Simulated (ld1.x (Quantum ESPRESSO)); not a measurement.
# How the radius of the local potential shapes an ultrasoft potential for Ge, part 2 of 2

Aim: generate and test one potential in full, then change the radius of the local potential and see what happens to hardness, ghosts and transferability.

ld1.x (Quantum ESPRESSO) 7.5; first potential revPBE, scalar-relativistic. The steps go on from the part before.

**4. Logarithmic derivatives**

Taken from the files of the generation run. The phase is arctan(r·u′/u) with u = r·R, unwrapped, with energies in Ry. A pole is an energy at which the radial function vanishes at the test radius. The pseudo phase is shifted by a multiple of π to meet the all-electron one at the reference energy. Levels narrower than the energy grid can be missing from the poles. The last column is the largest difference on the grid between −1 and +1 Ry.

| channel | radius (bohr) | reference (Ry) | poles AE | poles PS | window around the reference with phases within 0.05 rad (Ry) | largest difference near zero (rad) |
| --- | --- | --- | --- | --- | --- | --- |
| s | 2.26 | -1.45 | 0.24 | 0.24 | the whole range | 0.000 |
| p | 2.26 | -0.82 | 1.58 | 1.58 | below 4.7 | 0.000 |
| d | 2.26 | 0.40 | -2.76, 3.93 | 2.60 | -2.3 to 1.0 | 0.028 |

Phases (rad) along the scan:

```csv
E (Ry),d AE,d PS,s AE,s PS
-3.00,1.152,-1.836,1.092,1.092
-2.52,-1.781,-1.860,0.905,0.905
-2.04,-1.854,-1.890,0.411,0.411
-1.56,-1.905,-1.931,-0.628,-0.628
-1.08,-1.969,-1.989,-1.198,-1.198
-0.60,-2.064,-2.078,-1.410,-1.410
-0.12,-2.227,-2.235,-1.517,-1.517
0.36,-2.565,-2.565,-1.585,-1.585
0.84,-3.261,-3.290,-1.637,-1.637
1.32,-3.968,-4.054,-1.682,-1.682
1.80,-4.314,-4.423,-1.727,-1.726
2.28,-4.482,-4.616,-1.776,-1.776
2.76,-4.579,-4.759,-1.838,-1.837
3.24,-4.645,-4.923,-1.925,-1.923
3.72,-4.694,-5.253,-2.067,-2.062
4.20,-4.734,-6.360,-2.343,-2.330
4.68,-4.771,-7.282,-2.940,-2.909
```

**5. Cutoff and ghost test in a Bessel basis**

This step uses the generator's waves and projectors in a separate script. Basis: spherical Bessel functions vanishing at 20 bohr, q² up to the cutoff; potential fixed at the reference.

All-electron valence levels (Ry): 4s -1.4536, 4p -0.8214. The lowest levels of each channel (Ry) by cutoff; the last column sums, over occupied levels, occupation times the distance from the level at 400 Ry. A positive value at high cutoff is not a bound level.

```csv
cutoff (Ry),s #1,p #1,d #1,f #1,Σ f·Δε (mRy)
8,-1.4515,-0.8198,-0.2236,-0.0585,5.7
10,-1.4529,-0.8207,-0.2239,-0.0585,2.1
12,-1.4534,-0.8210,-0.2243,-0.0585,0.8
15,-1.4534,-0.8212,-0.2247,-0.0585,0.5
18,-1.4535,-0.8213,-0.2251,-0.0585,0.4
400,-1.4536,-0.8214,-0.2255,-0.0585,0.0
```

The sum stays within 10 mRy from 8 Ry and within 1 mRy from 12 Ry. The sum leaves out empty levels, which can need more. Ghost test: no level below the all-electron spectrum of its channel (s, p, d, f tested).

**6. Changed: radius of the local potential (bohr) = 1.6**

Ge.in

```
 &input
   title='Ge', zed=32., rel=1, dft='REVPBE', iswitch=3,
   config='[Ar] 3d10 4s2 4p1 4d-2',
   nld=3, rlderiv=2.25, eminld=-3.0, emaxld=5.0, deld=0.02
 /
 &inputp
   pseudotype=3, tm=.true., lloc=-1, rcloc=1.60,
   nlcc=.true., new_core_ps=.true.,
   which_augfun='PSQ', rmatch_augfun=1.40,
   file_pseudopw='Ge.UPF', file_wfcaegen='ae.wfc', file_wfcncgen='nc.wfc', file_beta='beta', file_chi='chi', file_wfcusgen='us.wfc'
 /
5
4S  1  0   2.00   0.00  1.55  1.85  0.0
4S  1  0   0.00   0.20  1.55  1.85  0.0
4P  2  1   1.00   0.00  1.85  2.05  0.0
4P  2  1   0.00   0.50  1.85  2.05  0.0
4D  3  2  -2.00   0.40  1.60  1.75  0.0
 &test
   configts(1)='4s2 4p1'
 /
```

The run is started by

```sh
$ ld1.x < Ge.in > Ge.out
```

What the program wrote to Ge.out (without the banner and most projector matrices):

```text
     Program LD1 v.7.5

     !!!!!!!!!!!!!!!!!!! WARNING !!!!!!!!!!!!!!!!!!!!!!!
     Message from routine ld1_readin:
     US requires at least two energies per channel 4D
     !!!!!!!!!!!!!!!!!!!!!!!!!!!!!!!!!!!!!!!!!!!!!!!!!!!
     [... all-electron run as in step 2 ...]


     --------------------- Generating US pseudopotential ---------------------

      Generating local potential from pseudized AE potential:
      Matching radius rcloc =   1.6000

      Local pseudo, rcloc= 1.583 Estimated cut-off energy=     9.43 Ry

      Computing core charge for nlcc:

       r > 1.40 : true rho core
      Core charge pseudized with two Bessel functions
      Integrated core pseudo-charge :   8.54
      Wfc-us  4S rcutus= 1.839  Estimated cut-off energy=    13.45 Ry
      Wfc-us  4S rcutus= 1.839  Estimated cut-off energy=    16.76 Ry
      Wfc-us  4P rcutus= 2.032  Estimated cut-off energy=    18.02 Ry
      Wfc-us  4P rcutus= 2.032  Estimated cut-off energy=    20.65 Ry
      Wfc-us  4D rcutus= 1.749  Estimated cut-off energy=    33.65 Ry

     Q pseudized with Bessel functions
     Expected ecutrho=     199.3649 due to l1=  2   l2=  2

     ------------------- End of pseudopotential generation -------------------

     [... all-electron run as in step 2 ...]


     Computing logarithmic derivative in   2.26038
     Computing logarithmic derivative in   2.26038
     Computing the partial wave expansion
     R is outside the sphere for l=    0 j= 0.00
     R is outside the sphere for l=    0 j= 0.00
     R is outside the sphere for l=    1 j= 0.00
     R is outside the sphere for l=    1 j= 0.00
     R is outside the sphere for l=    2 j= 0.00

     ---------------------- Testing the pseudopotential ----------------------

     Ge
     scalar relativistic calculation

     atomic number is 32.00   valence charge is  4.00
     dft =REVPBE   lsd =0 sic =0 latt =0  beta=0.20 tr2=1.0E-14
     mesh =1207 r(mesh) = 100.41023 xmin = -7.00 dx = 0.01250

     n l     nl             e AE (Ry)        e PS (Ry)    De AE-PS (Ry)
     1 0     4S   1( 2.00)       -1.45358       -1.45358        0.00000
     2 1     4P   1( 1.00)       -0.82139       -0.82139        0.00000

     eps = 5.5E-16  iter =  3

     Etot =   -4197.448524 Ry,   -2098.724262 Ha,  -57109.196512 eV
     Etotps =   -21.336061 Ry,     -10.668031 Ha,    -290.291902 eV

     Ekin =       2.194889 Ry,       1.097444 Ha,      29.862984 eV
     Encl =     -12.873319 Ry,      -6.436659 Ha,    -175.150425 eV
     Ehrt =       3.690435 Ry,       1.845217 Ha,      50.210922 eV
     Ecxc =     -16.342197 Ry,      -8.171098 Ha,    -222.346914 eV
     (Ecc =     -14.217297 Ry,      -7.108648 Ha,    -193.436179 eV)
     Epseu=       1.994131 Ry,       0.997065 Ha,      27.131530 eV

     ---------------------- End of pseudopotential test ----------------------
```

Wall time 1.2 s (1 thread, shared host). (Generation and the later configuration tests together.)

The new file went through the configuration test as well (its log is not shown).

Energies count from the reference configuration 4s2 4p1; the error is all-electron less pseudo.

| valence configuration | charge | ΔE all-electron (eV) | error AE − PS (meV) |
| --- | --- | --- | --- |
| 4s2 4p2 | 0 | -7.390 | -4.5 |
| 4s2 4p0 | +2 | 15.352 | -25 |
| 4s1 4p0 | +3 | 49.966 | -244 |
| 4s1 4p3 | 0 | 0.555 | -3.6 |
| 4s2 4p1.5 | +0.5 | -4.612 | -1.4 |
| 4s2 4p2.3 | -0.3 | -8.261 | -5.9 |
| 4s1 4p2 | +1 | 8.695 | -13 |

Against the first potential, the loose cutoff stays at 8 Ry, the largest test error goes from -243 to -244 meV and there is no bound ghost.

**7. Variant: radius of the local potential (bohr) = 1.84**

Edit Ge.in of step 6 so:

```diff
@@ -6,3 +6,3 @@
  &inputp
-   pseudotype=3, tm=.true., lloc=-1, rcloc=1.60,
+   pseudotype=3, tm=.true., lloc=-1, rcloc=1.84,
    nlcc=.true., new_core_ps=.true.,
```

The run is started by

```sh
$ ld1.x < Ge.in > Ge.out
```

Output in Ge.out (without the banner and most projector matrices):

```text
     Program LD1 v.7.5

     !!!!!!!!!!!!!!!!!!! WARNING !!!!!!!!!!!!!!!!!!!!!!!
     Message from routine ld1_readin:
     US requires at least two energies per channel 4D
     !!!!!!!!!!!!!!!!!!!!!!!!!!!!!!!!!!!!!!!!!!!!!!!!!!!
     [... all-electron run as in step 2 ...]


     --------------------- Generating US pseudopotential ---------------------

      Generating local potential from pseudized AE potential:
      Matching radius rcloc =   1.8400

      Local pseudo, rcloc= 1.839 Estimated cut-off energy=     6.92 Ry

      Computing core charge for nlcc:

       r > 1.40 : true rho core
      Core charge pseudized with two Bessel functions
      Integrated core pseudo-charge :   8.54
      Wfc-us  4S rcutus= 1.839  Estimated cut-off energy=    13.45 Ry
      Wfc-us  4S rcutus= 1.839  Estimated cut-off energy=    16.76 Ry
      Wfc-us  4P rcutus= 2.032  Estimated cut-off energy=    18.02 Ry
      Wfc-us  4P rcutus= 2.032  Estimated cut-off energy=    20.65 Ry
      Wfc-us  4D rcutus= 1.749  Estimated cut-off energy=    33.65 Ry

     Q pseudized with Bessel functions
     Expected ecutrho=     199.3649 due to l1=  2   l2=  2

     ------------------- End of pseudopotential generation -------------------

     [... all-electron run as in step 2 ...]


     Computing logarithmic derivative in   2.26038
     Computing logarithmic derivative in   2.26038
     Computing the partial wave expansion
     R is outside the sphere for l=    0 j= 0.00
     R is outside the sphere for l=    0 j= 0.00
     R is outside the sphere for l=    1 j= 0.00
     R is outside the sphere for l=    1 j= 0.00
     R is outside the sphere for l=    2 j= 0.00

     ---------------------- Testing the pseudopotential ----------------------

     Ge
     scalar relativistic calculation

     atomic number is 32.00   valence charge is  4.00
     dft =REVPBE   lsd =0 sic =0 latt =0  beta=0.20 tr2=1.0E-14
     mesh =1207 r(mesh) = 100.41023 xmin = -7.00 dx = 0.01250

     n l     nl             e AE (Ry)        e PS (Ry)    De AE-PS (Ry)
     1 0     4S   1( 2.00)       -1.45358       -1.45358        0.00000
     2 1     4P   1( 1.00)       -0.82139       -0.82139        0.00000

     eps = 5.6E-16  iter =  3

     Etot =   -4197.448524 Ry,   -2098.724262 Ha,  -57109.196512 eV
     Etotps =   -21.336061 Ry,     -10.668031 Ha,    -290.291902 eV

     Ekin =       2.194889 Ry,       1.097444 Ha,      29.862984 eV
     Encl =     -12.353340 Ry,      -6.176670 Ha,    -168.075754 eV
     Ehrt =       3.690435 Ry,       1.845217 Ha,      50.210922 eV
     Ecxc =     -16.342197 Ry,      -8.171098 Ha,    -222.346914 eV
     (Ecc =     -14.217297 Ry,      -7.108648 Ha,    -193.436179 eV)
     Epseu=       1.474152 Ry,       0.737076 Ha,      20.056859 eV

     ---------------------- End of pseudopotential test ----------------------
```

Wall time 1.2 s (1 thread, shared host). This counts the later configuration tests of the new file too.

The test run was repeated on this file; only its results are given.

The tests as a table, with energies relative to 4s2 4p1.

| valence configuration | charge | ΔE all-electron (eV) | error AE − PS (meV) |
| --- | --- | --- | --- |
| 4s2 4p2 | 0 | -7.390 | -4.5 |
| 4s2 4p0 | +2 | 15.352 | -25 |
| 4s1 4p0 | +3 | 49.966 | -244 |
| 4s1 4p3 | 0 | 0.555 | -3.6 |
| 4s2 4p1.5 | +0.5 | -4.612 | -1.4 |
| 4s2 4p2.3 | -0.3 | -8.261 | -5.9 |
| 4s1 4p2 | +1 | 8.695 | -13 |

Against the first potential, the loose cutoff stays at 8 Ry, the largest test error goes from -243 to -244 meV and there is no bound ghost.

**8. All runs side by side**

The summary covers parts 1 to 2.

Cutoffs, loose and tight: the cutoffs (Ry, on a coarse ladder) from which the occupation-weighted sum of valence levels, in a spherical-Bessel basis at the reference potential, stays within 10 and 1 mRy of its value at 400 Ry; empty and scattering waves don't count. The number of plane waves in a given cell goes as the cutoff to the power 3/2; it is given for the loose cutoff, relative to the first potential. Test errors are all-electron less pseudo. 

| radius of the local potential (bohr) | outcome | cutoff, loose | cutoff, tight | plane waves, relative | bound ghosts | largest test error (meV) | phase difference near zero (rad) | lowest overlap eigenvalue (Bessel basis) |
| --- | --- | --- | --- | --- | --- | --- | --- | --- |
| 1.2 (first) | generated | 8 Ry | 12 Ry | 1.00 | none | -243 | 0.028 | 0.318 |
| 1.6 | generated | 8 Ry | 12 Ry | 1.00 | none | -244 | 0.025 | 0.380 |
| 1.84 | generated | 8 Ry | 12 Ry | 1.00 | none | -244 | 0.023 | 0.399 |

In words: The loose cutoff is 8 Ry at 1.2, 8 Ry at 1.6 and 8 Ry at 1.84. The largest test error is 243 meV at 1.2, 244 meV at 1.6 and 244 meV at 1.84.

The first potential by itself. By total energies transferability is poor: the largest error is 243 meV on 50.0 eV, for 4s1 4p0. That test lies far up in energy; among those under 40 eV, nearer to bonding, the largest error is 25 meV. By its cutoff, 8 Ry for the looser tolerance, it is soft on the atom at that tolerance. It is free of bound ghosts as far as tested.
